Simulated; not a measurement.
**C2HFS: atomisation energy**

How much energy holds C2HFS together? A script is to give an atomisation energy; the system is C2HFS.

Computed with an electronic-structure code, driven from Python. Level of theory: PBE0/6-31G*.

### Step 1. The structure

Bond lengths: F1–C2 1.358 Å, C2–C3 1.321 Å, C2–S4 1.681 Å, C3–S4 1.600 Å, C3–H5 1.089 Å. Angles: F1–C2–C3 121.1°, F1–C2–S4 131.5°, C3–C2–S4 63.1°, C2–C3–S4 69.6°, C2–C3–H5 125.1°, S4–C3–H5 135.0°, C2–S4–C3 47.4°.

No structure file is read: the coordinates are typed or built in the script.

### Step 2. Script

Contents of tae_c2hfs.py:

```python
'''Atomisation energy of C2HFS at the given geometry.'''

from collections import Counter

import dft as az


def total_energy(molecule, charge=0, unpaired=0):
    calc = (
        molecule.calculation()
        .basis(gaussian='6-31G*')  # atom-centred Gaussian functions
        .functional('pbe0')
        .accuracy('medium')
    )
    if charge:
        calc = calc.charge(charge)
    if unpaired:
        calc = calc.spin('collinear', total=unpaired)
    return calc.run().report['free_energy_ev']

GEOMETRY = '''
F    -0.24500   -0.98420    1.32020
C    -0.16910   -0.73600   -0.01280
C     0.46100    0.32950   -0.47300
S    -1.04680    0.29840   -1.00600
H     1.04970    1.01860    0.13020
'''


def main() -> None:
    geometry = az.Crystal.molecule()
    for line in GEOMETRY.strip().splitlines():
        symbol, *xyz = line.split()
        geometry = geometry.atom(symbol, [float(v) for v in xyz])

    # unpaired electrons of the ground-state atoms
    unpaired = {'F': 1, 'C': 2, 'S': 2, 'H': 1}
    counts = Counter(site.symbol for site in geometry.cartesian_sites)
    atom_energy = {s: total_energy(az.Crystal.molecule().atom(s, (0, 0, 0)), 0, unpaired[s]) for s in counts}
    whole = total_energy(geometry, 0, 0)
    for s, e in atom_energy.items():
        print(f'{s:2s} x{counts[s]}  {e:14.5f} eV')
    print(f'C2HFS: {whole:.5f} eV')
    split = sum(counts[s] * e for s, e in atom_energy.items()) - whole
    print(f'atomisation energy (no zero-point term): {23.060548 * split:.1f} kcal/mol, {split / sum(counts.values()):.3f} eV an atom')


if __name__ == '__main__':
    main()
```

### Step 3. What the engine is handed

The package turns the script's settings into the engine's input (first run):

```yaml
crystal:
  periodic: [false, false, false]
  atoms:
    - { symbol: F, position_ang: [0.0, 0.0, 0.0] }
accuracy: medium
basis:
  gaussian:
    orbitals: "6-31G*"
hamiltonian:
  xc: pbe0
magnetization:
  spin_polarized: true
  initial_magnetization: 1.0
```

### Step 4. Launch

On the command line:

```
python tae_c2hfs.py
```

The program printed:

```text
F  x1     -2710.92443 eV
C  x2     -1028.41225 eV
S  x1    -10828.69749 eV
H  x1       -13.58146 eV
C2HFS: -15627.96390 eV
atomisation energy (no zero-point term): 413.6 kcal/mol, 3.587 eV an atom
```

Wall time 2.7 s (1 thread of Arm Neoverse V1, shared host); peak memory 0.17 GiB.

### Step 5. What changed from run to run

The engine's inputs for some of the other runs:

Run 3, against run 1:

```diff
@@ -4 +4 @@
-    - { symbol: F, position_ang: [0.0, 0.0, 0.0] }
+    - { symbol: S, position_ang: [0.0, 0.0, 0.0] }
@@ -13 +13 @@
-  initial_magnetization: 1.0
+  initial_magnetization: 2.0
```

Run 4, against run 1:

```diff
@@ -4 +4 @@
-    - { symbol: F, position_ang: [0.0, 0.0, 0.0] }
+    - { symbol: H, position_ang: [0.0, 0.0, 0.0] }
```

Run 5, against run 1:

```diff
@@ -4 +4,5 @@
-    - { symbol: F, position_ang: [0.0, 0.0, 0.0] }
+    - { symbol: F, position_ang: [-0.245, -0.9842, 1.3202] }
+    - { symbol: C, position_ang: [-0.1691, -0.736, -0.0128] }
+    - { symbol: C, position_ang: [0.461, 0.3295, -0.473] }
+    - { symbol: S, position_ang: [-1.0468, 0.2984, -1.006] }
+    - { symbol: H, position_ang: [1.0497, 1.0186, 0.1302] }
@@ -11,3 +14,0 @@
-magnetization:
-  spin_polarized: true
-  initial_magnetization: 1.0
```

### Step 6. The runs side by side

One row for each of the 5 runs:

| run | system | unpaired or total moment | energy (eV) | <S²> | SCF cycles | CPU time (s) |
| --- | --- | --- | --- | --- | --- | --- |
| 1 | F | 1 | -2710.9244 | 0.75 | 11 | 0.13 |
| 2 | C | 2 | -1028.4123 | 2.00 | 10 | 0.11 |
| 3 | S | 2 | -10828.6975 | 2.00 | 11 | 0.2 |
| 4 | H | 1 | -13.5815 | 0.75 | 6 | 0.04 |
| 5 | C2HFS | not set | -15627.9639 | 0.00 | 19 | 1.7 |

Totals carry meaning only in balanced differences at one level of theory.

### Step 7. Results

| quantity | value |
| --- | --- |
| atomisation energy, no zero point | 413.6 kcal/mol |
| runs compared | 5 |

What this shows: Zero-point motion and spin-orbit terms of the atoms are left out, and both would lower it. 413.6 kcal/mol from the electronic energies, without the zero-point term. The geometry is a force-field or estimated start, not a minimum of this method, and the basis set is short of its limit. All parts are taken at fixed geometry, without zero-point energy.
